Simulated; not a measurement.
# Rh(111): molecular dynamics

Purpose: to see how the atoms of the slab or sheet move when hot. The start is relaxed first. Runs: 300 steps of 3 fs under a Langevin thermostat at 700 K; 300 steps of 3 fs under a Langevin thermostat at 1400 K. The slab cell is 2×2, 3 layers thick.

All numbers below are computed with an electronic-structure code (DFT PBE, plane waves, PAW, scalar-relativistic, no spin polarisation).

## Step 1: The starting structure

The cell holds 12 atoms (Rh12): a = 5.374 Å, b = 5.374 Å, c = 17.388 Å, α = 90.00°, β = 90.00°, γ = 60.00°.

Structure file:

```
CELL_PARAMETERS angstrom
5.37401 0.00000 0.00000
2.68701 4.65403 0.00000
0.00000 0.00000 17.38786
ATOMIC_POSITIONS crystal
Rh 0.16667 0.16667 0.05751
Rh 0.66667 0.16667 0.05751
Rh 0.16667 0.66667 0.05751
Rh 0.66667 0.66667 0.05751
Rh 0.83333 0.33333 0.18369
Rh 0.33333 0.33333 0.18369
Rh 0.83333 0.83333 0.18369
Rh 0.33333 0.83333 0.18369
Rh 0.00000 0.00000 0.30986
Rh 0.50000 0.00000 0.30986
Rh 0.00000 0.50000 0.30986
Rh 0.50000 0.50000 0.30986
```

## Step 2: Preparing the start

input.yaml

```yaml
crystal:
  lattice:
    - [5.374012, 0.0, 0.0]
    - [2.687006, 4.654031, 0.0]
    - [0.0, 0.0, 17.387862]
  atoms:
    - { symbol: Rh, position: [0.1666667, 0.1666667, 0.0575114] }
    - { symbol: Rh, position: [0.6666667, 0.1666667, 0.0575114] }
    - { symbol: Rh, position: [0.1666667, 0.6666667, 0.0575114] }
    - { symbol: Rh, position: [0.6666667, 0.6666667, 0.0575114] }
    - { symbol: Rh, position: [-0.1666667, 0.3333333, 0.1836874] }
    - { symbol: Rh, position: [0.3333333, 0.3333333, 0.1836874] }
    - { symbol: Rh, position: [-0.1666667, 0.8333333, 0.1836874] }
    - { symbol: Rh, position: [0.3333333, 0.8333333, 0.1836874] }
    - { symbol: Rh, position: [0.0, 0.0, 0.3098634] }
    - { symbol: Rh, position: [0.5, 0.0, 0.3098634] }
    - { symbol: Rh, position: [0.0, 0.5, 0.3098634] }
    - { symbol: Rh, position: [0.5, 0.5, 0.3098634] }
basis:
  ecutwfc: 420.0
kpoints:
  mp_grid: { grid: [3, 3, 1] }
hamiltonian:
  xc: pbe
scf:
  occupations: { method: fermi_dirac, width: 0.1 }
  lower_state_search: "off"
relax:
  f_tol: 0.08
  max_steps: 25
  adjacent_minimum: "off"
  constraints: [{ sites: [0, 1, 2, 3] }]
output:
  write_density: true
  write_potential: true
  elf: true
  volumetric_format: npy
```

On the command line:

```console
> dft run input.yaml --threads 4 --pin off --max-ram 10240MiB --backend cpu --events-out ev --progress --plain --runs-dir out
```

The log of the run (excerpt; [...] marks lines left out):

```text
Warning: crystal.symmetry: narrowed to the stabiliser of the relax constraints — unitary ops 48 → 24; lowered at sites 0, 1, 2, 3, 8, 9, 10, 11 (the operations that carried what is held of a site onto what its image site leaves free; the constrained walk keeps no symmetry that its [...]
Warning: RAYON_NUM_THREADS=4 ignored (pool sized by the plan → 4); use --threads N
[...]
Pseudopotentials: kind: paw
Pseudopotential: Rh, paw, valence charge 17, recommended cutoff 420 eV (normal), Rh.paw
Functional definition: PBE
[...]
Crystal: 12 atoms, lattice volume = 434.885 Å³
Basis set: ecut = 420 eV, 8453 PW (Γ), exchange–correlation on 72×72×240 points (8 copies of the dense FFT grid, shifted against one another)
Bands: 123, of which v1, the nominal top of the filled ones, is band 102 counted from 1 (101 counted from 0)
Symmetry: 24 space group operations
k-points: 3 of 9 (time reversal used)
[...]
SCF iter   1: F=—  HF=-76828.352054 eV  |F-HF|=—  |Δ(HF+E_count)|=         —  Δρ=5.76e-3  dr2=4.94e-2  ethr=1.77e-3  ⟨swp⟩=7.3  Hψ=1503  notcnv=0  defer=4
[...]
relax step   1: F+E_penalty+E_count = -76828.36792988 eV  Δ(F+E_penalty+E_count) = +0.000e0 eV  max|allowed force component| = 3.126e-1 eV/Å  Δτ_max = 0.0000 Å  (6 SCF iters, dr2 threshold 1.00e-4 eV, accepted)
[...]
relax step   2: F+E_penalty+E_count = -76828.39667387 eV  Δ(F+E_penalty+E_count) = -2.874e-2 eV  max|allowed force component| = 2.210e-1 eV/Å  Δτ_max = 0.1210 Å  (9 SCF iters, accepted)
[...]
relax step   3: F+E_penalty+E_count = -76828.41611670 eV  Δ(F+E_penalty+E_count) = -1.944e-2 eV  max|allowed force component| = 1.156e-2 eV/Å  Δτ_max = 0.0486 Å  (8 SCF iters, accepted)
NSCF: frozen V_eff on 3 k-points
[...]
```

## Step 3: More of the same log: start relaxed

Output, continued:

```text
WARN: The output density's exchange-correlation potential varies sharply where the density is thin. Do not read a vacuum level from v_tot or v_xc, or from such a field of the output density. On a cell that repeats whose density bears no net charge and no dipole along the vacuum's axis use v_es (v_loc + v_h of the components); under efield.dipole_correction with no amplitude use v_es + v_field, which holds any external_charges[].barrier, or the levels of the report's work_function block, which leave it out; under a non-zero efield.amplitude the vacuum is tilted and has no level; on a cell that repeats and bears such a dipole with no correction it is tilted too, and efield.dipole_correction with no amplitude gives each side of its ramp a level where efield: is served; in a cell that repeats whose density bears a net charge (total_charge, or a fill off its count) it is curved and has none; of a slab under crystal.periodic whose density bears no net charge use v_es, which has a level on each side, short of where the two are joined; of another it falls or rises all the way out and has none; of a slab beside external_charges read slab_vacuum_level instead, which it has where they leave it neutral. The grid or the basis barely resolves most such structure, and the values can differ between equally converged runs; as a rule a tighter scf.convergence.dr2_threshold does not remove it. Where the density itself ripples (under the LDA too) a higher basis.ecutwfc lessens it. The files hold the spikes' plane waves up to the density's cutoff. Files: v_tot_of_output_density and the like, and their columns of v_z.tsv (output.write_potential); v_xc_of_output_density and the like, and their columns of v_comp_z.tsv (output.write_potential_components). Measured: with its Gaussian average of σ = 0.25 Å subtracted twice, the exchange-correlation potential is over 0.1 eV at 1896 of the grid points where the equally averaged density (valence and model cores) is under 1e-3 e/Å³, and 0.789 eV at the most among them, at an averaged density of 3.0e-7 e/Å³. The input density's (outcome.potential() and, of a run that writes arrays, v_tot and v_xc) is over 0.1 eV, so measured, at 8 points of its own thin density, 0.320 eV at the most. See output.write_potential in the manual, Limitations
SCF converged after 8 iterations
Free energy (F): -76828.416117 eV
Harris-Foulkes:  -76828.416117 eV  (|F-HF|=7.28e-9)
Internal energy: -76827.761336 eV  (E = F + TS)
E sigma→0 (E₀):  -76828.088726 eV
Entropy (-TS):   -0.654781 eV (-54.565 meV/atom)
Fermi energy:    5.292107 eV
--- Per-component energies (eV) ---
  E_band       = -4444.249615
  E_kinetic    = 6868.994249
  E_local      = -198289.363787  (includes V_loc(G=0)·N_el)
  E_nonlocal   = 4266.332363
  E_hartree    = 94648.788133
  E_xc         = -2652.783787
  E_vxc        = -3328.793207  (∫ρ·V_xc dr)
  E_paw        = -43046.664235  (= ΣΔE_a)
  E_vpaw       = -3258.990303  (= ΣTr[D̂ρ^β])
  E_aug_tail   = 0.010217  (compensation charges beyond the density's cutoff)
  E_ewald      = 61376.925512
  E_smearing   = -0.654781  (= −TS)
  E_closure    = -0.000000  (closes the sum)
  Σ components = -76828.416117   (vs F -76828.416117, Δ=0.00e0)
--- Forces (eV/Å), atoms counted from 1 ---
  atom   1  Rh     0.00000000    -0.00000000     0.01367527
  atom   2  Rh     0.00000000    -0.00000000     0.01367527
  atom   3  Rh     0.00000000    -0.00000000     0.01367527
  atom   4  Rh     0.00000000    -0.00000000     0.01367527
  atom   5  Rh    -0.00000000    -0.00000000    -0.00210440
  atom   6  Rh    -0.00000000    -0.00000000    -0.00210440
  atom   7  Rh    -0.00000000    -0.00000000    -0.00210440
  atom   8  Rh    -0.00000000    -0.00000000    -0.00210440
  atom   9  Rh    -0.00000000     0.00000000    -0.01156320
  atom  10  Rh    -0.00000000     0.00000000    -0.01156320
  atom  11  Rh    -0.00000000     0.00000000    -0.01156320
  atom  12  Rh    -0.00000000     0.00000000    -0.01156320
  max |Σ_I F_I| component: 3.07e-5 eV/Å
--- Band table (eV) ---
  k-point 0: bands = ["-73.5826", "-73.5027", "-73.5027", "-73.5027", "-73.1225", "-73.1176", "-73.0463", "-73.0463", "-73.0463", "-73.0457", "-73.0457", "-73.0457", "-41.7224", "-41.7224", "-41.7224", "-41.6306", "-41.5527", "-41.5527", "-41.5527", "-41.3108", "-41.3108", "-41.3108", "-41.2755", "-41.2755", "-41.2755", "-41.2026", "-41.2026", "-41.2026", "-41.1325", "-41.1325", "-40.9146", "-40.8856", "-40.8856", "-40.8856", "-40.8731", "-40.8731", "-40.8731", "-40.8362", "-40.8362", "-40.8362", "-40.7946", "-40.7913", "-40.7913", "-40.7913", "-40.7499", "-40.7499", "-40.7452", "-40.7452", "-1.8391", "-0.5597", "-0.5597", "-0.5597", "-0.5044", "-0.3427", "-0.2469", "-0.2469", "-0.2469", "-0.0179", "-0.0179", "-0.0179", "0.3734", "0.3734", "0.3734", "1.5577", "1.5577", "1.5577", "2.1168", "2.1168", "2.1168", "2.3371", "2.3371", "2.3398", "2.6477", "2.6477", "2.6844", "2.6844", "2.6844", "2.7781", "2.9442", "2.9442", "3.5745", "3.5745", "3.5745", "4.3313", "4.3313", "4.3313", "4.3964", "4.3964", "4.5503", "4.5503", "4.5503", "4.9975", "4.9975", "5.0371", "5.6231", "5.6231", "5.6231", "5.6333", "5.6333", "5.6333", "5.7741", "5.7741", "5.9818", "5.9818", "5.9818", "6.3323", "6.3323", "6.3323", "6.4002", "6.4002", "6.4002", "6.4457", "7.3810", "7.3810", "7.3810", "9.3136", "9.3136", "9.3136", "9.4444", "9.4444", "9.4444", "10.1155", "10.8541"]
  k-point 1: bands = ["-73.5627", "-73.5228", "-73.5027", "-73.5027", "-73.1035", "-73.0997", "-73.0654", "-73.0638", "-73.0463", "-73.0463", "-73.0457", "-73.0457", "-41.6493", "-41.6493", "-41.5971", "-41.5827", "-41.5479", "-41.5299", "-41.5299", "-41.3612", "-41.3612", "-41.2922", "-41.2401", "-41.2368", "-41.2368", "-41.1729", "-41.1686", "-41.1620", "-41.1620", "-41.1220", "-40.9526", "-40.9526", "-40.9491", "-40.9491", "-40.8954", "-40.8918", "-40.8712", "-40.8519", "-40.8414", "-40.8371", "-40.8202", "-40.8202", "-40.8000", "-40.7988", "-40.7988", "-40.7911", "-40.7841", "-40.7774", "-0.9658", "-0.2189", "0.0671", "0.0671", "0.0841", "0.1596", "0.3274", "0.3274", "0.3320", "0.4504", "0.4504", "0.4746", "0.7947", "1.1404", "1.1404", "1.5473", "1.5473", "1.6092", "1.8394", "1.8580", "2.2027", "2.2027", "2.3124", "2.3159", "2.4985", "2.4985", "2.7689", "2.8837", "2.9346", "2.9449", "2.9523", "2.9580", "2.9580", "3.0882", "3.6006", "3.6428", "3.6657", "3.6657", "3.7906", "3.9618", "3.9618", "3.9764", "4.0966", "4.0966", "4.2540", "4.2548", "4.3016", "4.8141", "4.8141", "4.8799", "4.9438", "4.9970", "5.0193", "5.1173", "5.1173", "5.2799", "5.4248", "5.6500", "5.6500", "5.8105", "5.8936", "6.0650", "6.0768", "6.0768", "6.9229", "8.5296", "8.5296", "8.9174", "9.0376", "9.3701", "9.3701", "10.8776", "11.2801", "11.2801", "11.7839"]
  k-point 2: bands = ["-73.5328", "-73.5328", "-73.5328", "-73.4927", "-73.0750", "-73.0750", "-73.0750", "-73.0728", "-73.0728", "-73.0728", "-73.0369", "-73.0366", "-41.5533", "-41.5533", "-41.5533", "-41.5509", "-41.5509", "-41.5050", "-41.4825", "-41.4825", "-41.4825", "-41.2584", "-41.2584", "-41.2584", "-41.1450", "-41.1342", "-41.1339", "-41.0772", "-41.0772", "-41.0772", "-41.0661", "-41.0404", "-41.0404", "-41.0404", "-40.8630", "-40.8630", "-40.8630", "-40.8599", "-40.8599", "-40.8599", "-40.8368", "-40.8368", "-40.8368", "-40.8054", "-40.8050", "-40.7977", "-40.7977", "-40.7977", "0.1725", "0.1725", "0.1725", "0.6725", "0.6732", "0.7010", "0.7010", "0.7010", "0.8328", "0.9490", "0.9490", "0.9490", "1.0036", "1.0036", "1.0036", "1.4829", "1.4832", "1.9280", "1.9280", "1.9280", "2.0321", "2.0321", "2.0321", "2.2155", "2.2155", "2.2155", "2.3836", "2.3836", "2.3836", "2.4765", "2.8767", "2.8770", "2.8770", "2.8913", "3.1851", "3.1851", "3.1851", "3.1905", "3.1905", "3.1905", "3.8355", "3.8355", "3.8355", "4.2510", "4.2514", "4.3252", "4.3252", "4.3252", "4.5986", "4.5986", "4.5986", "5.2344", "5.2344", "5.2344", "5.3477", "5.3477", "5.5514", "5.5514", "5.5514", "5.6407", "5.6407", "5.6407", "5.6421", "6.0579", "6.0579", "6.0579", "8.6198", "8.6198", "8.6198", "11.0787", "11.0787", "11.0787", "12.3583", "12.3583", "12.3583"]
--- Relaxed structure (3 steps of the walk, 3 accepted, 0 SCFs on fresh bases) ---
  F+E_penalty+E_count = -76828.41611670 eV   max|allowed force component| = 1.156e-2 eV/Å
  atoms:
    - { symbol: Rh, position: [0.16666666666666663, 0.16666666666666666, 0.0575114] }
    - { symbol: Rh, position: [0.6666666666666665, 0.16666666666666666, 0.0575114] }
    - { symbol: Rh, position: [0.16666666666666663, 0.6666666666666666, 0.0575114] }
    - { symbol: Rh, position: [0.6666666666666665, 0.6666666666666666, 0.0575114] }
    - { symbol: Rh, position: [-0.1666666666666667, 0.3333333333333333, 0.18161588836958345] }
    - { symbol: Rh, position: [0.33333333333333326, 0.3333333333333333, 0.18161588836958345] }
    - { symbol: Rh, position: [-0.1666666666666667, 0.8333333333333334, 0.18161588836958345] }
    - { symbol: Rh, position: [0.3333333333333332, 0.8333333333333334, 0.18161588836958345] }
    - { symbol: Rh, position: [-4.981703287133533e-19, -4.626584079513509e-34, 0.3057029401687034] }
    - { symbol: Rh, position: [0.49999999999999994, -4.626584079513509e-34, 0.3057029401687034] }
    - { symbol: Rh, position: [-2.7755575615628914e-17, 0.5, 0.3057029401687034] }
    - { symbol: Rh, position: [0.4999999999999999, 0.5, 0.3057029401687034] }
```

Run time: 7.6 s. Hardware: 4 threads of Intel Xeon 6975P-C (Granite Rapids), shared host; peak memory 1.1 GiB.

The steps of the relaxation:

```tsv
step	energy from step 1 (eV/cell)	largest force component (eV/Å)
1	0.0000	0.3126
2	-0.0287	0.2210
3	-0.0482	0.0116
```

Step 1 is the start. 4 atoms are held fixed.

The largest move, 0.07 Å, is shared by several atoms, Rh12 among them.

## Step 4: Run 1

300 steps of 3 fs under a Langevin thermostat at 700 K, from the relaxed start.

input.yaml

```yaml
crystal:
  lattice:
    - [5.374012, 0.0, 0.0]
    - [2.687006, 4.654031, 0.0]
    - [0.0, 0.0, 17.387862]
  atoms:
    - { symbol: Rh, position: [0.16666667, 0.16666667, 0.0575114] }
    - { symbol: Rh, position: [0.66666667, 0.16666667, 0.0575114] }
    - { symbol: Rh, position: [0.16666667, 0.66666666, 0.0575114] }
    - { symbol: Rh, position: [0.66666668, 0.66666666, 0.0575114] }
    - { symbol: Rh, position: [-0.16666667, 0.33333333, 0.18161589] }
    - { symbol: Rh, position: [0.33333334, 0.33333333, 0.18161589] }
    - { symbol: Rh, position: [-0.16666666, 0.83333333, 0.18161589] }
    - { symbol: Rh, position: [0.33333334, 0.83333333, 0.18161589] }
    - { symbol: Rh, position: [0.0, 0.0, 0.30570294] }
    - { symbol: Rh, position: [0.5, 0.0, 0.30570294] }
    - { symbol: Rh, position: [0.0, 0.5, 0.30570294] }
    - { symbol: Rh, position: [0.50000001, 0.5, 0.30570294] }
basis:
  ecutwfc: 420.0
kpoints:
  mp_grid: { grid: [3, 3, 1] }
hamiltonian:
  xc: pbe
scf:
  occupations: { method: fermi_dirac, width: 0.1 }
  lower_state_search: "off"
md:
  timestep: 3
  n_steps: 300
  ensemble: nvt_langevin
  temperature: 700.0
  initial_velocities: maxwell_boltzmann
  seed: 913367
  friction: 0.02
  constraints: [{ sites: [0, 1, 2, 3] }]
```

On the command line:

```console
> dft run input.yaml --threads 4 --pin off --max-ram 10240MiB --backend cpu --events-out ev --progress --plain --runs-dir out
```

The log of the run (excerpt; [...] marks lines left out):

```text
Warning: md: disabling space-group detection — thermal motion breaks the input geometry's symmetry, so no spatial operation reduces the k-mesh or symmetrises the density; time reversal is kept, so that k and −k are solved as one point where they differ and the mesh holds both, and exact [...]
Warning: RAYON_NUM_THREADS=4 ignored (pool sized by the plan → 4); use --threads N
[...]
Pseudopotentials: kind: paw
Pseudopotential: Rh, paw, valence charge 17, recommended cutoff 420 eV (normal), Rh.paw
Functional definition: PBE
[...]
Crystal: 12 atoms, lattice volume = 434.885 Å³
Basis set: ecut = 420 eV, 8453 PW (Γ), exchange–correlation on 72×72×240 points (8 copies of the dense FFT grid, shifted against one another)
Bands: 123, of which v1, the nominal top of the filled ones, is band 102 counted from 1 (101 counted from 0)
Symmetry: 1 space group operations
k-points: 5 of 9 (time reversal used)
[...]
SCF iter   1: F=—  HF=-76828.417502 eV  |F-HF|=—  |Δ(HF+E_count)|=         —  Δρ=5.54e-3  dr2=9.09e-2  ethr=1.77e-3  ⟨swp⟩=8.2  Hψ=2593  notcnv=0  defer=6
[...]
md step     0: t =     0.00 fs  T =   700.0 K  F+E_penalty+E_count = -76828.41611671 eV  E_kin = 0.723856 eV  (8 SCF iters)
[...]
md step    10: t =    30.00 fs  T =   354.5 K  F+E_penalty+E_count = -76827.96359648 eV  E_kin = 0.366611 eV  (9 SCF iters)
[...]
md step    20: t =    60.00 fs  T =   265.9 K  F+E_penalty+E_count = -76827.91356248 eV  E_kin = 0.274952 eV  (8 SCF iters)
[...]
md step    30: t =    90.00 fs  T =   598.4 K  F+E_penalty+E_count = -76827.89110357 eV  E_kin = 0.618811 eV  (8 SCF iters)
[...]
md step    39: t =   117.00 fs  T =   490.1 K  F+E_penalty+E_count = -76827.76598427 eV  E_kin = 0.506780 eV  (7 SCF iters)
md step    40: t =   120.00 fs  T =   367.7 K  F+E_penalty+E_count = -76827.77362920 eV  E_kin = 0.380209 eV  (8 SCF iters)
```

## Step 5: The output, continued: dynamics from the start

Output, continued (excerpt; [...] marks lines left out):

```text
md step    41: t =   123.00 fs  T =   464.3 K  F+E_penalty+E_count = -76827.79396667 eV  E_kin = 0.480139 eV  (8 SCF iters)
[...]
md step    65: t =   195.00 fs  T =  1038.8 K  F+E_penalty+E_count = -76827.68904860 eV  E_kin = 1.074224 eV  (7 SCF iters)
[...]
md step    89: t =   267.00 fs  T =   579.8 K  F+E_penalty+E_count = -76827.55637273 eV  E_kin = 0.599525 eV  (7 SCF iters)
[...]
md step   113: t =   339.00 fs  T =   672.1 K  F+E_penalty+E_count = -76827.79285917 eV  E_kin = 0.694982 eV  (8 SCF iters)
[...]
md step   299: t =   897.00 fs  T =   493.4 K  F+E_penalty+E_count = -76827.78856257 eV  E_kin = 0.510230 eV  (7 SCF iters)
[...]
md step   300: t =   900.00 fs  T =   453.1 K  F+E_penalty+E_count = -76827.80245581 eV  E_kin = 0.468583 eV  (8 SCF iters)
SCF converged after 8 iterations
Free energy (F): -76827.802456 eV
[...]
E sigma→0 (E₀):  -76827.427762 eV
Entropy (-TS):   -0.749387 eV (-62.449 meV/atom)
Fermi energy:    5.283530 eV
[...]
--- Forces (eV/Å), atoms counted from 1 ---
  atom   1  Rh     0.07964678    -0.19871139     0.49921904
  atom   2  Rh     0.00024833     0.00082110     0.65076733
  atom   3  Rh     0.12696719     0.11594477     0.71231344
  atom   4  Rh     0.04929384     0.04999240     0.82433643
  atom   5  Rh    -0.74131581     1.05885415    -0.11680749
  atom   6  Rh     1.77161628    -0.03808448    -0.66030843
  atom   7  Rh    -0.27264755    -0.53052337    -0.21685467
  atom   8  Rh    -0.23662891    -0.61445639    -0.89683878
[...]
--- MD trajectory: 300 steps, t = 0.0 → 900.0 fs ---
  final state: T = 453.1 K   F+E_penalty+E_count = -76827.80245581 eV   E_kin = 0.468583 eV
```

It took 15 min on 4 threads of Intel Xeon 6975P-C (Granite Rapids), shared host; peak memory 1.5 GiB.

## Step 6: What the atoms did

The trajectory, every 22 steps (energies from step 0); msd is the mean square displacement from the start, of the atoms that may move:

```tsv
time (fs)	T (K)	potential energy change (meV/atom)	msd Rh (Å²)
0.0	700	0.0	0.000
66.0	476	41.8	0.012
132.0	677	51.6	0.017
198.0	921	62.0	0.036
264.0	522	73.7	0.039
330.0	604	48.4	0.027
396.0	505	86.1	0.047
462.0	663	75.4	0.045
528.0	473	78.1	0.039
594.0	824	53.9	0.031
660.0	741	67.3	0.053
726.0	411	83.4	0.080
792.0	710	61.7	0.046
858.0	447	57.1	0.044
900.0	453	51.1	0.040
```

time (fs), T (K) and a bar:
```
      0.0        700 #################
     39.0        245 
     78.0        446 #######
    117.0        490 #########
    156.0        845 ######################
    195.0       1039 #############################
    234.0        713 #################
    273.0        502 #########
    312.0       1051 ##############################
    351.0        801 ####################
    390.0        433 #######
    429.0        713 #################
    471.0        960 ##########################
    510.0        650 ###############
    549.0        556 ###########
    588.0       1061 ##############################
    627.0        591 #############
    666.0        692 ################
    705.0        580 ############
    744.0        789 ####################
    783.0        551 ###########
    822.0        792 ####################
    861.0        399 ######
    900.0        453 ########
```

Maxima of the velocity power spectrum (cm⁻¹, relative height; resolution about 74 cm⁻¹): 120 (100), 190 (68).

(Continued in part 2 of 2.)
